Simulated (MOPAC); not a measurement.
# C2H7AlSe (SMILES [CH3][Al]([CH3])[SeH]): PM6-D3H4

What is the adiabatic ionisation energy of C2H7AlSe at PM6-D3H4? 

The results are computed with MOPAC 23.2.5.

6 further runs of the same task are left out: 2 that didn't finish, 4 set aside as unsound or not needed.

## (1) Starting point

C2H7AlSe: 11 atoms, total charge 0, spin state singlet. As SMILES, `[CH3][Al]([CH3])[SeH]`. All atoms were displaced at random from a relaxed shape. The run starts from this shape.

Bond lengths: C1–Al2 1.971 Å, Al2–C3 1.959 Å, Al2–Se4 2.310 Å, C1–H5 1.113 Å, C1–H6 1.114 Å, C1–H7 1.070 Å, C3–H8 1.087 Å, C3–H9 1.083 Å, C3–H10 1.067 Å, Se4–H11 1.467 Å. Some angles: C1–Al2–C3 123.5°, C1–Al2–Se4 119.5°, C3–Al2–Se4 117.0°, Al2–C1–H5 112.5°, Al2–C1–H6 109.4°, Al2–C1–H7 110.8°, Al2–C3–H8 111.5°, Al2–C3–H9 111.3°, Al2–C3–H10 109.9°, Al2–Se4–H11 93.5°.

## (2) A geometry optimisation at PM6-D3H4

job.mop

```
pm6-d3h4 bonds gnorm=0.05 cycles=300 ef disp precise aux(precision=6) threads=1
C2H7AlSe, PM6-D3H4

C     -0.188342 1     1.362820 1    -1.000138 1
Al    -0.162329 1    -0.340285 1    -0.007881 1
C      0.956682 1    -0.656189 1     1.568965 1
Se    -1.458095 1    -2.104766 1    -0.745107 1
H     -0.698854 1     1.273248 1    -1.984620 1
H     -0.725861 1     2.132786 1    -0.401025 1
H      0.805458 1     1.726997 1    -1.157512 1
H      0.765049 1    -1.633432 1     2.003786 1
H      2.009387 1    -0.579910 1     1.326144 1
H      0.746311 1     0.076037 1     2.316051 1
H     -2.016117 1    -1.342707 1    -1.867128 1
```

Launch:

```bash
$ mopac job.mop
```

job.out (excerpt; [...] marks lines left out):

```text
MOPAC v23.2.5
PM6-D3H4 CALCULATION RESULTS
[...]
 *  GNORM      - EXIT WHEN GRADIENT NORM DROPS BELOW 0.050
[...]
           Empirical Formula: C2 H7 Al Se  =    11 atoms
      MOLECULAR POINT GROUP   :   C1
[...]
 CYCLE:     1 TIME:   0.016 TIME LEFT:  2.00D  GRAD.:    70.033 HEAT: -14.65655
[...]
 CYCLE:    79 TIME:   0.008 TIME LEFT:  2.00D  GRAD.:     0.048 HEAT: -18.42882
[...]
     SCF FIELD WAS ACHIEVED
[...]
                              SUM =        -18.42882 KCAL/MOL = FINAL HEAT OF FORMATION
          TOTAL ENERGY            =       -534.07074 EV
          ELECTRONIC ENERGY       =      -1720.18719 EV
          CORE-CORE REPULSION     =       1186.11645 EV
          COSMO AREA              =        139.57 SQUARE ANGSTROMS
          COSMO VOLUME            =        132.82 CUBIC ANGSTROMS
          GRADIENT NORM           =          0.04804          =       0.01449 PER ATOM
          IONIZATION POTENTIAL    =          8.734347 EV
          HOMO LUMO ENERGIES (EV) =         -8.734  1.195
          NO. OF FILLED LEVELS    =         12
          MOLECULAR WEIGHT        =        137.0188         POINT GROUP:  C1
[...]
                             CARTESIAN COORDINATES
   1    C       -0.212475951     1.336403234    -0.958910302
   2   Al       -0.131027502    -0.349988235     0.005078806
   3    C        1.035599573    -0.641146783     1.527655515
   4   Se       -1.515497899    -2.092796706    -0.746684612
   5    H        0.052099511     1.153008770    -2.019079725
   6    H       -1.242911461     1.737093492    -0.885126850
   7    H        0.508966677     2.040082491    -0.497374047
   8    H        0.705591211    -1.541494984     2.081830728
   9    H        2.066620957    -0.782241620     1.142326645
  10    H        0.990250649     0.256922081     2.176263900
  11    H       -2.038239297    -1.226821873    -1.815952552
           Empirical Formula: C2 H7 Al Se  =    11 atoms
[...]
              NET ATOMIC CHARGES AND DIPOLE CONTRIBUTIONS
  ATOM NO.   TYPE          CHARGE      No. of ELECS.   s-Pop       p-Pop       d-Pop
    1          C          -0.729190        4.7292     1.11503     3.61416
    2         Al           0.647828        2.3522     0.95889     1.33856     0.05472
    3          C          -0.713678        4.7137     1.11386     3.59982
    4         Se          -0.306031        6.3060     1.98734     4.31869
    5          H           0.170032        0.8300     0.82997
    6          H           0.170263        0.8297     0.82974
    7          H           0.171619        0.8284     0.82838
    8          H           0.171888        0.8281     0.82811
    9          H           0.171824        0.8282     0.82818
   10          H           0.170285        0.8297     0.82971
   11          H           0.075161        0.9248     0.92484
 DIPOLE           X         Y         Z       TOTAL
 POINT-CHG.     0.822     1.397     0.238     1.639
 HYBRID         0.108     0.618    -0.205     0.660
 SUM            0.930     2.015     0.033     2.220
[...]
 * JOB ENDED NORMALLY *
[...]
```

Run time: 0.4 s. Hardware: 1 thread of Arm Neoverse N1, shared host.

Steps, from the record of the run:

| step | energy from the first frame kept (eV) | largest force (eV/Å) |
| --- | --- | --- |
| 0 | 0.0000 | 1.4202 |
| 4 | -0.1406 | 0.3171 |
| 8 | -0.1504 | 0.0536 |
| 12 | -0.1534 | 0.0681 |
| 16 | -0.1549 | 0.0446 |
| 20 | -0.1552 | 0.0149 |
| 24 | -0.1553 | 0.0093 |
| 28 | -0.1554 | 0.0038 |
| 32 | -0.1557 | 0.0189 |
| 36 | -0.1563 | 0.0314 |
| 40 | -0.1573 | 0.0746 |
| 44 | -0.1593 | 0.0801 |
| 48 | -0.1609 | 0.0461 |
| 52 | -0.1615 | 0.0468 |
| 56 | -0.1620 | 0.0428 |
| 60 | -0.1632 | 0.0138 |
| 64 | -0.1633 | 0.0077 |
| 68 | -0.1634 | 0.0161 |
| 72 | -0.1636 | 0.0153 |
| 76 | -0.1636 | 0.0039 |
| 78 | -0.1636 | 0.0009 |

After the run. Bond lengths: C1–Al2 1.944 Å, Al2–C3 1.940 Å, Al2–Se4 2.349 Å, C1–H5 1.108 Å, C1–H6 1.108 Å, C1–H7 1.108 Å, C3–H8 1.108 Å, C3–H9 1.110 Å, C3–H10 1.109 Å, Se4–H11 1.472 Å. Some angles: C1–Al2–C3 123.0°, C1–Al2–Se4 117.4°, C3–Al2–Se4 119.6°, Al2–C1–H5 108.7°, Al2–C1–H6 108.6°, Al2–C1–H7 108.5°, Al2–C3–H8 109.6°, Al2–C3–H9 107.8°, Al2–C3–H10 108.2°, Al2–Se4–H11 90.3°.

## (3) The doublet cation: a structure relaxation at PM6-D3H4

calc.mop

```
CHARGE=1 DOUBLET CYCLES=300 DISP UHF GNORM=0.05 PM6-D3H4 AUX(PRECISION=9) THREADS=1
job C2H7AlSe

C     -0.212476 1     1.336403 1    -0.958910 1
Al    -0.131028 1    -0.349988 1     0.005079 1
C      1.035600 1    -0.641147 1     1.527656 1
Se    -1.515498 1    -2.092797 1    -0.746685 1
H      0.052100 1     1.153009 1    -2.019080 1
H     -1.242911 1     1.737093 1    -0.885127 1
H      0.508967 1     2.040082 1    -0.497374 1
H      0.705591 1    -1.541495 1     2.081831 1
H      2.066621 1    -0.782242 1     1.142327 1
H      0.990251 1     0.256922 1     2.176264 1
H     -2.038239 1    -1.226822 1    -1.815953 1
```

Launch:

```bash
$ mopac calc.mop
```

calc.out (excerpt; [...] marks lines left out):

```text
MOPAC v23.2.5
PM6-D3H4 CALCULATION RESULTS
[...]
 *  GNORM      - EXIT WHEN GRADIENT NORM DROPS BELOW 0.050
[...]
           Empirical Formula: C2 H7 Al Se  =    11 atoms
      MOLECULAR POINT GROUP   :   C1
[...]
 CYCLE:     1 TIME:   0.016 TIME LEFT:  2.00D  GRAD.:   103.351 HEAT:  177.1635
[...]
 CYCLE:   168 TIME:   0.008 TIME LEFT:  2.00D  GRAD.:     0.243 HEAT:  169.6405
[...]
     SCF FIELD WAS ACHIEVED
[...]
                              SUM =        169.64054 KCAL/MOL = FINAL HEAT OF FORMATION
          TOTAL ENERGY            =       -525.92093 EV
          ELECTRONIC ENERGY       =      -1703.14893 EV
          CORE-CORE REPULSION     =       1177.22800 EV
          COSMO AREA              =        139.37 SQUARE ANGSTROMS
          COSMO VOLUME            =        132.67 CUBIC ANGSTROMS
          GRADIENT NORM           =          0.24307          =       0.07329 PER ATOM
          IONIZATION POTENTIAL    =         14.769457 EV
          ALPHA SOMO LUMO (EV)    =        -15.135 -3.581
          BETA  SOMO LUMO (EV)    =        -14.769 -7.490
          NO. OF ALPHA ELECTRONS  =         12
          NO. OF BETA  ELECTRONS  =         11
          MOLECULAR WEIGHT        =        137.0188         POINT GROUP:  Cs
[...]
              NET ATOMIC CHARGES AND DIPOLE CONTRIBUTIONS
  ATOM NO.   TYPE          CHARGE      No. of ELECS.   s-Pop       p-Pop       d-Pop
    1          C          -0.729723        4.7297     1.12299     3.60673
    2         Al           0.815096        2.1849     0.95742     1.16922     0.05826
    3          C          -0.729915        4.7299     1.12294     3.60698
    4         Se           0.350166        5.6498     1.98603     3.66380
    5          H           0.196637        0.8034     0.80336
    6          H           0.193390        0.8066     0.80661
    7          H           0.205851        0.7941     0.79415
    8          H           0.194036        0.8060     0.80596
    9          H           0.195914        0.8041     0.80409
   10          H           0.205938        0.7941     0.79406
   11          H           0.102609        0.8974     0.89739
 DIPOLE           X         Y         Z       TOTAL
 POINT-CHG.     0.013     0.852     0.684     1.092
 HYBRID        -0.279     0.209     0.294     0.456
 SUM           -0.267     1.060     0.978     1.467
[...]
                    (S**2)  =    0.756682
[...]
 * JOB ENDED NORMALLY *
[...]
```

It took 1.3 s on 1 thread of Arm Neoverse N1, shared host.

Step by step:

| step | energy from the first frame kept (eV) | largest force (eV/Å) |
| --- | --- | --- |
| 0 | 0.0000 | 3.5169 |
| 7 | -0.2311 | 0.3183 |
| 14 | -0.2587 | 0.1156 |
| 21 | -0.2659 | 0.0237 |
| 28 | -0.2661 | 0.0141 |
| 35 | -0.2662 | 0.0055 |
| 42 | -0.2663 | 0.0064 |
| 49 | -0.2665 | 0.0122 |
| 56 | -0.2675 | 0.0126 |
| 63 | -0.2696 | 0.0293 |
| 70 | -0.2725 | 0.0200 |
| 77 | -0.2731 | 0.0518 |
| 84 | -0.2775 | 0.0466 |
| 91 | -0.2863 | 0.0943 |
| 98 | -0.3024 | 0.2022 |
| 105 | -0.3180 | 0.2183 |
| 112 | -0.3245 | 0.0394 |
| 119 | -0.3252 | 0.0100 |
| 126 | -0.3253 | 0.0211 |
| 133 | -0.3258 | 0.0113 |
| 140 | -0.3260 | 0.0083 |
| 147 | -0.3262 | 0.0067 |
| 154 | -0.3262 | 0.0085 |
| 161 | -0.3262 | 0.0025 |
| 167 | -0.3262 | 0.0060 |

After the run. Bond lengths: C1–Al2 1.909 Å, Al2–C3 1.909 Å, Al2–Se4 2.498 Å, C1–H5 1.114 Å, C1–H6 1.113 Å, C1–H7 1.119 Å, C3–H8 1.113 Å, C3–H9 1.114 Å, C3–H10 1.119 Å, Se4–H11 1.475 Å. Some angles: C1–Al2–C3 139.5°, C1–Al2–Se4 110.3°, C3–Al2–Se4 110.2°, Al2–C1–H5 110.1°, Al2–C1–H6 110.3°, Al2–C1–H7 108.6°, Al2–C3–H8 110.2°, Al2–C3–H9 110.3°, Al2–C3–H10 108.6°, Al2–Se4–H11 89.5°.

## (4) Results

Level: PM6-D3H4.

```
                                                               quantity           value
                               run 1, PM6-D3H4: total energy at the end    -19.62674 Eh
                                         run 1, PM6-D3H4: dipole moment          2.22 D
                                           run 1, PM6-D3H4: HOMO energy        -8.73 eV
                                           run 1, PM6-D3H4: LUMO energy         1.20 eV
                                         run 1, PM6-D3H4: HOMO–LUMO gap         9.93 eV
                                     run 1, PM6-D3H4: dispersion energy    -3.83 kJ/mol
                                     run 1, PM6-D3H4: heat of formation  -18.4 kcal/mol
                                doublet cation: total energy at the end    -19.32724 Eh
                             doublet cation: HOMO energy (over α and β)       -14.77 eV
                             doublet cation: LUMO energy (over α and β)        -7.49 eV
                                      doublet cation: dispersion energy    -3.44 kJ/mol
                                      doublet cation: heat of formation  169.6 kcal/mol
                                                   doublet cation: ⟨S²⟩           0.757
adiabatic ionisation energy (to the doublet cation, no zero-point term)        8.155 eV
```

The adiabatic ionisation energy (to the doublet cation, no zero-point term) is 8.16 eV (188 kcal/mol). The optimisation (run 1, PM6-D3H4) took 78 steps and changed the energy by -0.164 eV. The optimisation (doublet cation) took 167 steps and changed the energy by -0.326 eV.
